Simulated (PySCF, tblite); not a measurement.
# C4H7NSeSi: geometry, infrared bands and NMR shifts

Wanted: the infrared bands and NMR shifts of C4H7NSeSi (`C[SiH2]c1ncc[se]1`), by calculation.

Computed with tblite 0.8.0 and PySCF 2.14.0, with density-fitted response routines of our own, on a single molecule in the gas phase. Atoms are numbered from 0 throughout.

## 1. Starting geometry

14 atoms, charge 0, multiplicity 1; geometry from: force field or distance geometry start.

Bonds of the start (Å): C0–Si1 1.86, Si1–C2 1.87, C2–N3 1.26, N3–C4 1.29, C4–C5 1.37, C5–Se6 1.96, Se6–C2 1.98, C0–H7 1.11, C0–H8 1.13, C0–H9 1.13, Si1–H10 1.46, Si1–H11 1.46, C4–H12 1.13, C5–H13 1.11.

## 2. Geometry optimisation with GFN2-xTB

What the job is given:

```
{"job": {"kind": "relax", "xc": "GFN2-xTB", "basis": "xTB"}, "charge": 0, "multiplicity": 1}
C     -2.373800    -0.136300     0.633300
Si    -1.426800    -0.244000    -0.968500
C      0.384400     0.014700    -0.583500
N      0.947800    -0.193000     0.526600
C      2.192000    -0.026000     0.828600
C      3.039000     0.446500    -0.144300
Se     1.870000     0.675300    -1.706800
H     -1.939400    -0.765300     1.434700
H     -2.386300     0.923800     1.022900
H     -3.451600    -0.386000     0.413000
H     -1.911100     0.867600    -1.780700
H     -1.673300    -1.569000    -1.531300
H      2.601100    -0.245400     1.853400
H      4.127400     0.636600    -0.019500
```

Run with:

```console
> OMP_NUM_THREADS=1 python probes_run.py task.json out
```

The driver reads the jobs from task.json and runs them one after another.

What it wrote:

```text
step      E/eV     max force
  0    -541.41905    4.232
  1    -541.80575    1.564
  2    -541.93929    0.975
  3    -542.01049    0.639
  4    -542.04883    0.494
  5    -542.07356    0.353
  6    -542.08905    0.348
  7    -542.10282    0.389
  8    -542.11674    0.379
  9    -542.12730    0.246
 10    -542.13664    0.319
 11    -542.14536    0.379
 12    -542.15263    0.298
 13    -542.15709    0.199
 14    -542.15947    0.124
 15    -542.16139    0.135
 16    -542.16320    0.121
 17    -542.16479    0.114
 18    -542.16609    0.098
 19    -542.16713    0.084
 20    -542.16795    0.061
 21    -542.16846    0.050
 22    -542.16873    0.036
 23    -542.16890    0.034
 24    -542.16903    0.029
 25    -542.16916    0.029
 26    -542.16927    0.034
 27    -542.16938    0.030
 28    -542.16947    0.030
 29    -542.16954    0.023
 30    -542.16958    0.017
 31    -542.16963    0.021
 32    -542.16969    0.035
 33    -542.16977    0.042
 34    -542.16985    0.033
 35    -542.16992    0.020
 36    -542.16998    0.025
 37    -542.17007    0.033
 38    -542.17021    0.044
 39    -542.17038    0.038
 40    -542.17053    0.030
 41    -542.17065    0.031
 42    -542.17078    0.034
 43    -542.17094    0.037
 44    -542.17110    0.033
 45    -542.17119    0.019
 46    -542.17123    0.014
 47    -542.17125    0.013
 48    -542.17128    0.014
 49    -542.17131    0.014
 50    -542.17133    0.010
```

The steps of the relaxation: (not every step is listed)

| step | energy from step 0 (eV) | largest force (eV/Å) |
| --- | --- | --- |
| 0 | 0.0000 | 4.2321 |
| 1 | -0.3867 | 1.5642 |
| 2 | -0.5202 | 0.9748 |
| 3 | -0.5914 | 0.6388 |
| 4 | -0.6298 | 0.4943 |
| 5 | -0.6545 | 0.3530 |
| 6 | -0.6700 | 0.3480 |
| 7 | -0.6838 | 0.3894 |
| 8 | -0.6977 | 0.3787 |
| 11 | -0.7263 | 0.3794 |
| 14 | -0.7404 | 0.1241 |
| 17 | -0.7457 | 0.1145 |
| 20 | -0.7489 | 0.0609 |
| 23 | -0.7499 | 0.0337 |
| 26 | -0.7502 | 0.0336 |
| 29 | -0.7505 | 0.0226 |
| 32 | -0.7506 | 0.0354 |
| 35 | -0.7509 | 0.0202 |
| 38 | -0.7512 | 0.0435 |
| 41 | -0.7516 | 0.0311 |
| 44 | -0.7521 | 0.0334 |
| 45 | -0.7521 | 0.0187 |
| 46 | -0.7522 | 0.0143 |
| 47 | -0.7522 | 0.0129 |
| 48 | -0.7522 | 0.0142 |
| 49 | -0.7523 | 0.0138 |
| 50 | -0.7523 | 0.0099 |

Distances of close pairs at the start and the end, largest changes first:

| bond | before (Å) | after (Å) | change (Å) |
| --- | --- | --- | --- |
| C5–Se6 | 1.965 | 1.851 | -0.114 |
| N3–C4 | 1.291 | 1.348 | +0.057 |
| C2–Se6 | 1.976 | 1.925 | -0.052 |
| C4–H12 | 1.125 | 1.077 | -0.048 |
| C0–H8 | 1.129 | 1.086 | -0.043 |
| C0–H9 | 1.128 | 1.086 | -0.042 |
| C5–H13 | 1.112 | 1.075 | -0.037 |
| C0–Si1 | 1.864 | 1.892 | +0.028 |

The end geometry stands in the next job.

## 3. Infrared spectrum with GFN2-xTB

What the job is given:

```
{"job": {"kind": "ir", "xc": "GFN2-xTB", "basis": "xTB"}, "charge": 0, "multiplicity": 1}
C     -2.414622    -0.114414     0.642806
Si    -1.375387    -0.202131    -0.936185
C      0.436269     0.022932    -0.448987
N      0.897207    -0.227245     0.718794
C      2.220612    -0.024125     0.876892
C      2.912100     0.417549    -0.209079
Se     1.795493     0.626650    -1.670531
H     -2.033835    -0.796934     1.396505
H     -2.400466     0.884436     1.069580
H     -3.449409    -0.374553     0.442296
H     -1.707462     0.873623    -1.880881
H     -1.501785    -1.501202    -1.611208
H      2.656588    -0.218423     1.842743
H      3.964017     0.633364    -0.254912
```

What it wrote:

```text
mode    cm-1     km/mol
  1      15.8      0.22
  2      94.8      0.32
  3     101.8      0.03
  4     143.2      2.03
  5     175.7      4.58
  6     368.7     13.13
  7     386.7      4.32
  8     425.7     15.83
  9     462.2     53.09
 10     555.1     11.66
 11     585.1     11.61
 12     619.5      9.90
 13     675.2    224.22
 14     736.6      9.15
 15     757.3     77.22
 16     781.1    212.21
 17     793.4      1.51
 18     826.0     77.98
 19     827.9      1.18
 20     837.5    218.78
 21     918.5    105.33
 22    1039.7     12.14
 23    1148.2     15.21
 24    1277.5     24.57
 25    1364.9     14.90
 26    1422.0     19.83
 27    1472.4      1.08
 28    1476.4      0.52
 29    1525.2    205.09
 30    2203.6    396.53
 31    2214.1    134.16
 32    3038.8     19.91
 33    3045.8      8.22
 34    3047.8     30.85
 35    3101.1     14.11
 36    3119.7     22.71
```

Which atoms move in the most intense modes:

| cm⁻¹ | km/mol | atoms |
| --- | --- | --- |
| 675 | 224.2 | H11 40 %, H10 38 % |
| 781 | 212.2 | H10 34 %, H11 31 %, Si1 17 %, C0 10 % |
| 826 | 78.0 | H8 36 %, H7 29 %, C0 16 % |
| 838 | 218.8 | H9 34 %, C0 13 %, H7 13 % |
| 918 | 105.3 | C2 46 %, N3 26 % |
| 1525 | 205.1 | C2 49 %, N3 39 % |
| 2204 | 396.5 | H10 49 %, H11 47 % |
| 2214 | 134.2 | H11 50 %, H10 48 % |

## 4. Nuclear shieldings: PBE0/pcSseg-1

Settings changed since step 3:

```diff
@@ -1,2 +1,2 @@
-{"job": {"kind": "ir", "xc": "GFN2-xTB", "basis": "xTB"}, "charge": 0, "multiplicity": 1}
+{"job": {"kind": "nmr", "xc": "PBE0", "basis": "pcSseg-1"}, "charge": 0, "multiplicity": 1}
 C     -2.414622    -0.114414     0.642806
```

With the program's defaults for keys left out, this is: GIAO PBE0/pcSseg-1 NMR shielding, non-relativistic, gas phase.

What it wrote:

```text
coarse grid: 56888 points
cycle   1  E = -2901.4227056408  dE = -5.258e-02  |g| = 7.927e-01  |ddm| = 3.736e+00
cycle   2  E = -2901.3405469829  dE =  8.216e-02  |g| = 8.401e-01  |ddm| = 1.117e+00
cycle   3  E = -2901.4477905780  dE = -1.072e-01  |g| = 3.433e-01  |ddm| = 1.089e+00
cycle   4  E = -2901.4777463943  dE = -2.996e-02  |g| = 7.972e-02  |ddm| = 4.053e-01
cycle   5  E = -2901.4791138559  dE = -1.367e-03  |g| = 2.363e-02  |ddm| = 8.158e-02
cycle   6  E = -2901.4792384530  dE = -1.246e-04  |g| = 1.050e-02  |ddm| = 2.835e-02
cycle   7  E = -2901.4792666486  dE = -2.820e-05  |g| = 2.895e-03  |ddm| = 1.183e-02
cycle   8  E = -2901.4792688714  dE = -2.223e-06  |g| = 9.481e-04  |ddm| = 3.631e-03
final grid: 118432 points
cycle   9  E = -2901.4792899139  dE =  3.776e-07  |g| = 1.567e-03  |ddm| = 2.583e-03
cycle  10  E = -2901.4792885216  dE =  1.392e-06  |g| = 2.772e-03  |ddm| = 3.893e-03
cycle  11  E = -2901.4792905380  dE = -2.016e-06  |g| = 2.996e-04  |ddm| = 2.640e-03
cycle  12  E = -2901.4792905622  dE = -2.426e-08  |g| = 3.129e-05  |ddm| = 2.824e-04
cycle  13  E = -2901.4792905625  dE = -2.178e-10  |g| = 6.571e-06  |ddm| = 3.304e-05
converged SCF energy = -2901.4792905625

GIAO shielding tensors (ppm)
atom      isotropic    diamagn.    paramagn.     s11        s22        s33       span
  0 C      194.474     252.202     -57.728    190.251    193.310    199.859      9.608
  1 Si     397.670     880.594    -482.925    356.598    396.643    439.768     83.171
  2 C        1.423     256.842    -255.418    -62.189    -23.956     90.416    152.605
  3 N     -122.074     328.703    -450.777   -445.516   -140.889    220.183    665.699
  4 C       40.328     251.585    -211.257    -32.308     51.620    101.673    133.981
  5 C       45.331     260.930    -215.600    -51.073     48.918    138.147    189.221
  6 Se     903.178    3000.028   -2096.850    170.969   1201.239   1337.327   1166.358
  7 H       30.517      31.018      -0.501     24.913     28.872     37.767     12.854
  8 H       31.168      30.556       0.612     26.982     28.596     37.926     10.945
  9 H       31.501      27.666       3.835     26.588     28.120     39.794     13.206
 10 H       26.770      29.062      -2.291     22.169     27.012     31.130      8.962
 11 H       26.737      28.767      -2.029     22.997     25.793     31.422      8.424
 12 H       23.583      29.891      -6.308     19.635     23.093     28.020      8.385
 13 H       23.838      30.698      -6.860     21.174     21.854     28.485      7.311
```

It took 56 s on 1 thread of Arm Neoverse N1, shared host; peak memory 0.79 GiB.

The references, computed at this level on geometries of the same kind, shield at (ppm): 1H TMS 31.72, 13C TMS 186.9, 29Si TMS 349.2, 15N NH3 267.7, 77Se Me2Se 1758. Their shielding less the atom's gives the shift. The references are single molecules in the gas phase, so shifts against H2O, NH3, PH3, H3PO4 or CFCl3 are not on the usual liquid scales and can be off by tens of ppm. Atoms listed in one row are averaged.

| atoms | environment | σ (ppm) | δ (ppm) |
| --- | --- | --- | --- |
| C2 | substituted aromatic carbon next to a ring nitrogen | 1.4 | 185.5 |
| C4 | aromatic CH next to a ring nitrogen | 40.3 | 146.6 |
| C5 | aromatic CH next to the ring selenium | 45.3 | 141.6 |
| C0 | methyl carbon bonded to Si | 194.5 | -7.5 |
| H12 | hydrogen on an aromatic CH next to a ring nitrogen | 23.58 | 8.13 |
| H13 | hydrogen on an aromatic CH next to the ring selenium | 23.84 | 7.88 |
| H10, H11 | hydrogen on a silicon bonded to 2 C | 26.75 | 4.96 |
| H7, H8, H9 | hydrogen on a methyl carbon bonded to Si | 31.06 | 0.66 |
| Si1 | silicon bonded to 2 C, 2 H | 397.7 | -48.5 |
| N3 | pyridine-type nitrogen of an azole | -122.1 | 389.8 |
| Se6 | selenium bonded to 2 C, in a 5-membered ring | 903 | 855 |

The run also stored atomic charges by several schemes (e):

| atoms | Mulliken | IAO | Hirshfeld | ESP fit |
| --- | --- | --- | --- | --- |
| C0 | -0.62 | -0.71 | -0.21 | -0.52 |
| Si1 | 0.73 | 0.78 | 0.34 | 0.58 |
| C2 | -0.23 | -0.28 | -0.06 | 0.01 |
| N3 | -0.37 | -0.26 | -0.16 | -0.34 |
| C4 | 0.14 | -0.07 | -0.02 | 0.07 |
| C5 | -0.30 | -0.36 | -0.10 | -0.33 |
| Se6 | 0.14 | 0.31 | 0.12 | 0.05 |

Mayer bond orders: C0–Si1 0.98, Si1–C2 0.79, C2–N3 1.65, N3–C4 1.28, C4–C5 1.54, C5–Se6 1.23, Se6–C2 1.09.

Ring of atoms C2, N3, C4, C5, Se6: NICS(0) -12.6, NICS(1) -11.9, NICS(1)zz -27.5 ppm (means of both faces).

## 5. What came out

| quantity | value |
| --- | --- |
| strongest single infrared mode (GFN2-xTB) | 2204 cm⁻¹, 397 km/mol |
| zero-point energy (GFN2-xTB) | 59.4 kcal/mol |
| 13C shifts against TMS (PBE0/pcSseg-1) | 185.5, 146.6, 141.6, -7.5 ppm |
| 1H shifts against TMS (PBE0/pcSseg-1, means over atoms taken as alike) | 8.13, 7.88, 4.96, 0.66 ppm |
| 29Si shifts against TMS (PBE0/pcSseg-1) | -48.5 ppm |
| 15N shifts against NH3 (PBE0/pcSseg-1) | 389.8 ppm |
| 77Se shifts against Me2Se (PBE0/pcSseg-1) | 855 ppm |

**Reading.** The optimisation took 50 steps and gained 0.752 eV; among the close pairs (by a distance rule), C5–Se6 changed most, from 1.965 to 1.851 Å. No mode is imaginary among the 36: a minimum at this level. The strongest single mode, at 2204 cm⁻¹, moves mainly H10 and H11. Unscaled tight-binding wavenumbers are off by several per cent, some by more. Its intensities can rank the bands wrongly. At PBE0/pcSseg-1: The widest tensor belongs to Se6: span 1166 ppm, with a paramagnetic part of -2097 ppm. NICS(1)zz of -27 ppm above the planar ring from C2 marks a diatropic (aromatic) ring current. Spin-orbit coupling is left out, which matters for shieldings and couplings at and beside the heavy atoms.
